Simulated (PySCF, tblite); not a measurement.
# C₇H₈BFO: geometry, infrared bands and NMR shifts

What infrared bands and NMR shifts should C₇H₈BFO (`C=CCc1ccoc1BF`) show?

Programs: tblite 0.8.0 and PySCF 2.14.0, with density-fitted response routines of our own. Each step states its level of theory. These are calculated values for one molecule in the gas phase, unless marked as measured. Atoms are numbered from 0 throughout.

## (1) The starting structure

18 atoms, charge 0, multiplicity 1; geometry from: force field or distance geometry start.

Bonds of the start (Å): C0–C1 1.35, C1–C2 1.49, C2–C3 1.50, C3–C4 1.39, C4–C5 1.38, C5–O6 1.32, O6–C7 1.31, C7–B8 1.56, B8–F9 1.45, C7–C3 1.38, C0–H10 1.09, C0–H11 1.08, C1–H12 1.08, C2–H13 1.11, C2–H14 1.12, C4–H15 1.08, C5–H16 1.08, B8–H17 1.18.

## (2) Optimising the geometry with GFN2-xTB

Job settings and geometry (Å):

```
{"job": {"kind": "relax", "xc": "GFN2-xTB", "basis": "xTB"}, "charge": 0, "multiplicity": 1}
C      2.486900    -0.607200     0.391600
C      1.861000     0.233900    -0.463200
C      0.645200    -0.184000    -1.209500
C     -0.542800    -0.301200    -0.298900
C     -1.052000    -1.489200     0.222200
C     -2.092000    -1.121300     1.046800
O     -2.203300     0.191700     1.062500
C     -1.284400     0.713200     0.283000
B     -1.109800     2.244800     0.060600
F     -1.990100     3.176700     0.744200
H      2.095800    -1.609600     0.558500
H      3.364300    -0.285400     0.925400
H      2.268000     1.226000    -0.595600
H      0.825000    -1.143300    -1.741000
H      0.408000     0.592600    -1.984600
H     -0.709000    -2.490800     0.019600
H     -2.713700    -1.793300     1.617400
H     -0.266100     2.653000    -0.650700
```

Started as:

```bash
$ OMP_NUM_THREADS=1 python probes_run.py task.json out
```

One launch serves the whole session: the jobs run in the order shown.

Standard output:

```text
step      E/eV     max force
  0    -791.60284    3.276
  1    -791.91981    1.902
  2    -791.98897    1.101
  3    -792.01964    0.502
  4    -792.03543    0.277
  5    -792.04405    0.220
  6    -792.04799    0.171
  7    -792.05030    0.110
  8    -792.05201    0.122
  9    -792.05329    0.100
 10    -792.05419    0.062
 11    -792.05478    0.060
 12    -792.05527    0.056
 13    -792.05588    0.082
 14    -792.05664    0.084
 15    -792.05741    0.075
 16    -792.05804    0.082
 17    -792.05858    0.068
 18    -792.05913    0.069
 19    -792.05973    0.060
 20    -792.06029    0.064
 21    -792.06076    0.056
 22    -792.06110    0.040
 23    -792.06133    0.034
 24    -792.06149    0.036
 25    -792.06166    0.036
 26    -792.06189    0.042
 27    -792.06217    0.056
 28    -792.06248    0.054
 29    -792.06279    0.059
 30    -792.06315    0.053
 31    -792.06356    0.058
 32    -792.06402    0.070
 33    -792.06448    0.053
 34    -792.06490    0.050
 35    -792.06526    0.048
 36    -792.06553    0.042
 37    -792.06572    0.039
 38    -792.06591    0.036
 39    -792.06619    0.050
 40    -792.06663    0.057
 41    -792.06724    0.062
 42    -792.06799    0.077
 43    -792.06890    0.087
 44    -792.07011    0.107
 45    -792.07186    0.110
 46    -792.07409    0.115
 47    -792.07642    0.099
 48    -792.07874    0.127
 49    -792.07637    0.352
 50    -792.08114    0.182
 51    -792.08367    0.082
 52    -792.08523    0.083
 53    -792.08777    0.169
 54    -792.08914    0.115
 55    -792.09080    0.085
 56    -792.09263    0.072
 57    -792.09380    0.066
 58    -792.09508    0.081
 59    -792.09636    0.082
 60    -792.09719    0.110
 61    -792.09771    0.073
 62    -792.09840    0.059
 63    -792.09929    0.066
 64    -792.09998    0.067
 65    -792.10086    0.062
 66    -792.10146    0.055
 67    -792.10199    0.069
 68    -792.10250    0.051
 69    -792.10307    0.047
 70    -792.10351    0.049
 71    -792.10392    0.056
 72    -792.10425    0.054
 73    -792.10507    0.053
 74    -792.10584    0.059
 75    -792.10656    0.055
 76    -792.10715    0.051
 77    -792.10776    0.051
 78    -792.10842    0.094
 79    -792.10904    0.096
 80    -792.10994    0.085
 81    -792.11114    0.070
 82    -792.11188    0.059
 83    -792.11282    0.053
 84    -792.11327    0.043
 85    -792.11354    0.037
 86    -792.11372    0.030
 87    -792.11391    0.026
 88    -792.11406    0.025
 89    -792.11416    0.025
 90    -792.11426    0.025
 91    -792.11437    0.020
 92    -792.11446    0.019
 93    -792.11453    0.019
 94    -792.11459    0.018
 95    -792.11465    0.022
 96    -792.11472    0.030
 97    -792.11478    0.027
 98    -792.11481    0.016
 99    -792.11483    0.009
```

Along the way: (not every step is listed)

| step | energy from step 0 (eV) | largest force (eV/Å) |
| --- | --- | --- |
| 0 | 0.0000 | 3.2761 |
| 1 | -0.3170 | 1.9022 |
| 2 | -0.3861 | 1.1015 |
| 3 | -0.4168 | 0.5021 |
| 4 | -0.4326 | 0.2768 |
| 5 | -0.4412 | 0.2202 |
| 6 | -0.4452 | 0.1708 |
| 7 | -0.4475 | 0.1101 |
| 8 | -0.4492 | 0.1218 |
| 16 | -0.4552 | 0.0819 |
| 24 | -0.4587 | 0.0364 |
| 32 | -0.4612 | 0.0697 |
| 40 | -0.4638 | 0.0566 |
| 48 | -0.4759 | 0.1266 |
| 56 | -0.4898 | 0.0725 |
| 64 | -0.4971 | 0.0667 |
| 72 | -0.5014 | 0.0545 |
| 80 | -0.5071 | 0.0848 |
| 88 | -0.5112 | 0.0255 |
| 94 | -0.5118 | 0.0183 |
| 95 | -0.5118 | 0.0225 |
| 96 | -0.5119 | 0.0304 |
| 97 | -0.5119 | 0.0271 |
| 98 | -0.5120 | 0.0158 |
| 99 | -0.5120 | 0.0090 |

Close pairs (by a distance rule), those that changed most:

| bond | before (Å) | after (Å) | change (Å) |
| --- | --- | --- | --- |
| B8–F9 | 1.453 | 1.321 | -0.132 |
| O6–C7 | 1.313 | 1.367 | +0.054 |
| C0–C1 | 1.353 | 1.319 | -0.034 |
| C2–H14 | 1.123 | 1.092 | -0.030 |
| C7–B8 | 1.557 | 1.530 | -0.027 |
| C2–H13 | 1.111 | 1.091 | -0.020 |
| C3–C4 | 1.394 | 1.410 | +0.016 |
| C1–C2 | 1.487 | 1.503 | +0.016 |

The final coordinates are the input of the step that follows.

## (3) Infrared spectrum with GFN2-xTB

Job settings and geometry (Å):

```
{"job": {"kind": "ir", "xc": "GFN2-xTB", "basis": "xTB"}, "charge": 0, "multiplicity": 1}
C      2.882268    -0.654684     0.056302
C      1.830971     0.115690    -0.143754
C      0.672024    -0.247507    -1.028314
C     -0.579693    -0.298440    -0.216732
C     -1.170866    -1.456439     0.328022
C     -2.259772    -1.025024     1.031373
O     -2.379090     0.294533     0.966517
C     -1.354622     0.777763     0.201857
B     -1.211763     2.276993    -0.068459
F     -2.061729     3.125350     0.481140
H      2.982060    -1.614186    -0.424482
H      3.691882    -0.359428     0.701583
H      1.739034     1.074706     0.347876
H      0.850696    -1.217552    -1.494237
H      0.568353     0.510525    -1.807784
H     -0.838507    -2.467478     0.210629
H     -2.996314    -1.561948     1.598350
H     -0.373689     2.733443    -0.751544
```

Standard output:

```text
mode    cm-1     km/mol
  1      34.1      0.46
  2      55.8      0.01
  3     106.2      0.19
  4     129.9      0.32
  5     152.2      0.56
  6     208.3      2.38
  7     262.9      1.32
  8     360.8      1.46
  9     404.3      0.92
 10     453.7      5.73
 11     571.9      5.63
 12     607.1      2.91
 13     636.4     13.31
 14     693.9     24.84
 15     738.7     79.39
 16     773.0     13.81
 17     798.9     10.00
 18     834.6      4.09
 19     875.1     17.46
 20     894.2     12.11
 21     915.7      8.35
 22     949.2      1.67
 23    1024.6     15.23
 24    1026.2     21.02
 25    1056.1     22.26
 26    1063.9     19.85
 27    1107.1     20.61
 28    1149.1     13.82
 29    1177.7     41.26
 30    1196.1      1.00
 31    1247.6     18.52
 32    1263.8     11.32
 33    1295.1     92.27
 34    1299.7    407.56
 35    1402.9    155.52
 36    1413.0     16.72
 37    1450.7      3.34
 38    1470.6      1.04
 39    1549.9    112.65
 40    1718.0     16.33
 41    2616.3    124.18
 42    2971.8     22.66
 43    2995.7     21.64
 44    3066.0     27.52
 45    3099.1     21.39
 46    3126.5     46.15
 47    3155.4      4.77
 48    3185.7     14.26
```

The strongest bands and the atoms that carry them (share of the mass-weighted mode):

| cm⁻¹ | km/mol | atoms |
| --- | --- | --- |
| 739 | 79.4 | H17 43 %, B8 32 %, C7 15 % |
| 1178 | 41.3 | H13 27 %, H14 19 %, C1 17 % |
| 1295 | 92.3 | H12 30 %, H13 29 %, C2 12 % |
| 1300 | 407.6 | B8 45 %, C3 13 %, F9 11 %, C7 10 % |
| 1403 | 155.5 | C4 25 %, C7 25 %, C3 22 %, C5 11 % |
| 1550 | 112.7 | C3 34 %, C7 24 %, C4 19 %, C5 15 % |
| 2616 | 124.2 | H17 92 % |
| 3126 | 46.1 | H11 65 %, H10 23 % |

## (4) NMR shieldings: PBE0/pcSseg-1

Settings changed since step 3:

```diff
@@ -1,2 +1,2 @@
-{"job": {"kind": "ir", "xc": "GFN2-xTB", "basis": "xTB"}, "charge": 0, "multiplicity": 1}
+{"job": {"kind": "nmr", "xc": "PBE0", "basis": "pcSseg-1"}, "charge": 0, "multiplicity": 1}
 C      2.882268    -0.654684     0.056302
```

Method: GIAO PBE0/pcSseg-1 NMR shielding, non-relativistic, gas phase.

Standard output:

```text
coarse grid: 15824 points
cycle   1  E = -470.7548552694  dE =  1.681e+00  |g| = 6.137e-01  |ddm| = 3.994e+00
cycle   2  E = -470.7052293800  dE =  4.963e-02  |g| = 8.594e-01  |ddm| = 1.141e+00
cycle   3  E = -470.8280867669  dE = -1.229e-01  |g| = 1.114e-01  |ddm| = 6.823e-01
cycle   4  E = -470.8300481409  dE = -1.961e-03  |g| = 5.322e-02  |ddm| = 1.244e-01
cycle   5  E = -470.8306401689  dE = -5.920e-04  |g| = 2.059e-02  |ddm| = 6.400e-02
cycle   6  E = -470.8307341605  dE = -9.399e-05  |g| = 4.251e-03  |ddm| = 1.992e-02
cycle   7  E = -470.8307377655  dE = -3.605e-06  |g| = 9.503e-04  |ddm| = 3.950e-03
final grid: 155456 points
cycle   8  E = -470.9040365274  dE = -5.419e-05  |g| = 1.130e-02  |ddm| = 4.287e-02
cycle   9  E = -470.9039946915  dE =  4.184e-05  |g| = 1.853e-02  |ddm| = 2.128e-02
cycle  10  E = -470.9040614342  dE = -6.674e-05  |g| = 2.803e-03  |ddm| = 1.477e-02
cycle  11  E = -470.9040632685  dE = -1.834e-06  |g| = 3.289e-04  |ddm| = 2.676e-03
cycle  12  E = -470.9040632860  dE = -1.751e-08  |g| = 1.742e-04  |ddm| = 3.764e-04
cycle  13  E = -470.9040632931  dE = -7.137e-09  |g| = 4.060e-05  |ddm| = 1.822e-04
cycle  14  E = -470.9040632935  dE = -3.937e-10  |g| = 1.351e-05  |ddm| = 4.682e-05
converged SCF energy = -470.9040632935

GIAO shielding tensors (ppm)
atom      isotropic    diamagn.    paramagn.     s11        s22        s33       span
  0 C       66.574     252.907    -186.333    -41.548     84.684    156.587    198.135
  1 C       36.220     257.209    -220.990    -83.883     51.108    141.433    225.315
  2 C      149.809     244.208     -94.398    132.838    148.909    167.681     34.842
  3 C       28.093     260.879    -232.786    -64.864     -0.086    149.227    214.091
  4 C       66.856     251.880    -185.023    -15.816     67.230    149.154    164.969
  5 C       31.243     254.317    -223.073    -52.565     37.252    109.042    161.607
  6 O       17.812     399.771    -381.959   -150.153    -57.407    260.996    411.149
  7 C       27.709     256.483    -228.774    -38.761     15.112    106.775    145.536
  8 B       62.411     192.801    -130.390     32.428     63.097     91.706     59.278
  9 F      226.582     463.387    -236.804     39.795    119.526    520.425    480.630
 10 H       26.274      30.992      -4.718     22.826     25.700     30.297      7.471
 11 H       26.508      29.033      -2.525     23.670     25.251     30.602      6.932
 12 H       25.622      32.708      -7.086     22.640     24.756     29.469      6.829
 13 H       28.528      31.983      -3.455     24.905     28.304     32.375      7.470
 14 H       27.660      30.290      -2.629     23.789     26.908     32.283      8.494
 15 H       25.110      33.402      -8.291     23.038     24.873     27.420      4.383
 16 H       23.967      29.863      -5.896     21.056     25.049     25.795      4.739
 17 H       26.301      30.804      -4.503     23.484     26.674     28.744      5.259
```

Run time: 87 s. Hardware: 1 thread of Arm Neoverse N1, shared host; peak memory 0.92 GiB.

Shifts follow as δ = σ(reference) − σ, with reference shieldings (ppm) from runs at the same level and on the same kind of geometry: 1H TMS 31.72, 13C TMS 186.9, 19F CFCl3 170.9, 17O H2O 336.1, 11B BF3·OEt2 100.1. The references are single molecules in the gas phase, so shifts against H2O, NH3, PH3, H3PO4 or CFCl3 are not on the usual liquid scales and can be off by tens of ppm. Atoms listed in one row are averaged.

| atoms | environment | σ (ppm) | δ (ppm) | δ scaled to CDCl3 |
| --- | --- | --- | --- | --- |
| C7 | substituted aromatic carbon next to the ring oxygen | 27.7 | 159.2 | 153.5 |
| C3 | substituted aromatic carbon | 28.1 | 158.8 | 153.1 |
| C5 | aromatic CH next to the ring oxygen | 31.2 | 155.7 | 150.0 |
| C1 | alkene CH | 36.2 | 150.7 | 145.2 |
| C0 | terminal =CH2 carbon | 66.6 | 120.4 | 115.5 |
| C4 | aromatic CH | 66.9 | 120.1 | 115.3 |
| C2 | sp3 CH2 on an aromatic ring | 149.8 | 37.1 | 34.3 |
| H16 | hydrogen on an aromatic CH next to the ring oxygen | 23.97 | 7.75 | 7.41 |
| H15 | hydrogen on an aromatic CH | 25.11 | 6.61 | 6.33 |
| H12 | hydrogen on an alkene CH | 25.62 | 6.10 | 5.85 |
| H10 | hydrogen on a terminal =CH2 carbon | 26.27 | 5.44 | 5.24 |
| H17 | hydrogen on a boron bonded to C, F | 26.30 | 5.42 | – |
| H11 | hydrogen on a terminal =CH2 carbon | 26.51 | 5.21 | 5.02 |
| H13, H14 | hydrogen on an sp3 CH2 on an aromatic ring | 28.09 | 3.62 | 3.52 |
| O6 | aromatic ring oxygen | 17.8 | 318.3 | – |
| B8 | boron bonded to C, F, H | 62.4 | 37.7 | – |
| F9 | fluorine bonded to B | 226.6 | -55.6 | – |

The scaled column applies a straight-line fit of computed shieldings to shifts measured in CDCl3, and one for carbons that bear F (root-mean-square error 0.16 ppm for H, 1.9 ppm for C).

The run also stored atomic charges by several schemes (e):

| atoms | Mulliken | IAO | Hirshfeld | ESP fit |
| --- | --- | --- | --- | --- |
| C0 | -0.15 | -0.32 | -0.11 | -0.55 |
| C1 | -0.23 | -0.12 | -0.03 | 0.10 |
| C2 | -0.06 | -0.27 | -0.06 | -0.34 |
| C3 | -0.27 | 0.01 | 0.00 | 0.12 |
| C4 | -0.12 | -0.23 | -0.09 | -0.41 |
| C5 | 0.21 | 0.05 | 0.04 | 0.06 |
| O6 | -0.37 | -0.21 | -0.05 | -0.19 |
| C7 | 0.09 | -0.04 | -0.05 | 0.00 |
| B8 | 0.48 | 0.35 | 0.19 | 0.41 |
| F9 | -0.28 | -0.30 | -0.14 | -0.26 |

Mayer bond orders: C0–C1 1.99, C1–C2 1.02, C2–C3 1.03, C3–C4 1.32, C4–C5 1.52, C5–O6 1.16, O6–C7 0.95, C7–B8 1.06, B8–F9 1.16, C7–C3 1.44.

Ring of atoms C3, C4, C5, O6, C7: NICS(0) -10.9, NICS(1) -10.5, NICS(1)zz -25.6 ppm (means of both faces).

The fields below are evaluated on a grid from the run's orbitals.

Frontier orbitals at PBE0/pcSseg-1, with the share of their density that lies nearest to each atom:

| orbital | energy (eV) | lies on |
| --- | --- | --- |
| HOMO | -7.08 | C7 36 %; C5 23 %; C3 11 % |
| LUMO | -1.53 | B8 29 %; C3, C5 about 14 % each; C7 9 % |

ELF in a plane through or near 7 of the atoms.

Ten even steps from ' ' (0.00) to '@' (0.99):
```
                                                        
                                                        
                                                        
                          ==**::      ..==::            
                        --%%@@##..  ..##@@@@==          
                        --%%@@##--::==@@@@@@%%          
          **##++..        ==##==##%%::**@@%%--          
        ++@@@@@@++..      ::##++**##----==..            
        ==@@@@@@**--::    --##**....######++::          
        ..****..**##**++..--**##**==%%--%%%%**          
        ..==++==%%==..**::::**%%++::####%%##==          
        ..==**%%%%::--**::  ::++**==**..                
          ::======**@@@@==    ==%%@@**......            
            ......--####..  --++::::::##%%##==          
                            @@@@%%::**##==%%++          
                          --@@@@##..--##%%##--          
                          ..@@@@==  ..++++==..          
                            ..::                        
                                                        
                                                        
```
The map spans 12.2 Å across and 10.6 Å up, centred on the molecule. Atoms in the plane (x, y in Å): C1 (-1.8, -0.5), C5 (2.1, 1.6), O6 (2.5, 0.3), C7 (1.5, -0.5), B8 (1.7, -2.0), F9 (2.8, -2.5), H10 (-3.3, 0.9).

log10 of the density (e/Å³) in the same plane.

Ten even steps from ' ' (-4.0) to '@' (1.2):
```
                                                        
                                                        
                        ....::::............            
                      ..::--====------------::          
                    ..::--==++++++====++++==--..        
        ..::::::::..::--==++**##******####**==::..      
      ..--========------==++######%%%%%%##**==::..      
    ..::==******++========++######%%@@%%##++==::        
    ::--==##%%####**++++++**####**##%%%%%%**++--..      
    ::--==**##%%%%####******########%%@@%%##++--..      
    ::--==**##%%%%%%%%##****####%%%%%%%%##**++::        
    ..--==++**####%%%%##**++**####%%##**++==--..        
    ..::--==++++****##**++==++**######**++++==::        
        ..----====++++++====++**##%%##%%%%##++--..      
          ..::::----------==++**######@@@@%%**--..      
                ......::::--++********##%%##++--        
                      ..::--========++****++==::        
                        ..::::----::--------::          
                            ..........                  
                                                        
```
The map spans 12.2 Å across and 10.6 Å up, centred on the molecule. Atoms in the plane (x, y in Å): C1 (-1.8, -0.5), C5 (2.1, 1.6), O6 (2.5, 0.3), C7 (1.5, -0.5), B8 (1.7, -2.0), F9 (2.8, -2.5), H10 (-3.3, 0.9).

On the surface of density 0.002 e/bohr³ the electrostatic potential runs from -1.07 V near F9 to 1.24 V near H16.

## (5) What came out

```
                                                              quantity                                               value
                             strongest single infrared mode (GFN2-xTB)                               1300 cm⁻¹, 408 km/mol
                                          zero-point energy (GFN2-xTB)                                       83.8 kcal/mol
                                13C shifts against TMS (PBE0/pcSseg-1)  159.2, 158.8, 155.7, 150.7, 120.4, 120.1, 37.1 ppm
1H shifts against TMS (PBE0/pcSseg-1, means over atoms taken as alike)        7.75, 6.61, 6.10, 5.44, 5.42, 5.21, 3.62 ppm
                                17O shifts against H2O (PBE0/pcSseg-1)                                           318.3 ppm
                           11B shifts against BF3·OEt2 (PBE0/pcSseg-1)                                            37.7 ppm
                              19F shifts against CFCl3 (PBE0/pcSseg-1)                                           -55.6 ppm
                                 surface potential, least and greatest                                  -1.07 V and 1.24 V
```

The optimisation took 99 steps and gained 0.512 eV; among the close pairs (by a distance rule), B8–F9 changed most, from 1.453 to 1.321 Å. No mode is imaginary among the 48: a minimum at this level. The strongest single mode, at 1300 cm⁻¹, has its largest shares on B8, C3, F9 and C7 (the list is cut at 4 atoms). Unscaled tight-binding wavenumbers are off by several per cent, some by more. Its intensities can rank the bands wrongly. At PBE0/pcSseg-1: The largest span, 481 ppm, is at F9, where the paramagnetic term is -237 ppm. NICS(1)zz of -26 ppm above the planar ring from C3 marks a diatropic (aromatic) ring current. By nearest atom (PBE0/pcSseg-1), the HOMO sits on C7 36 %; C5 23 % and the LUMO on B8 29 %; C3, C5 about 14 % each.
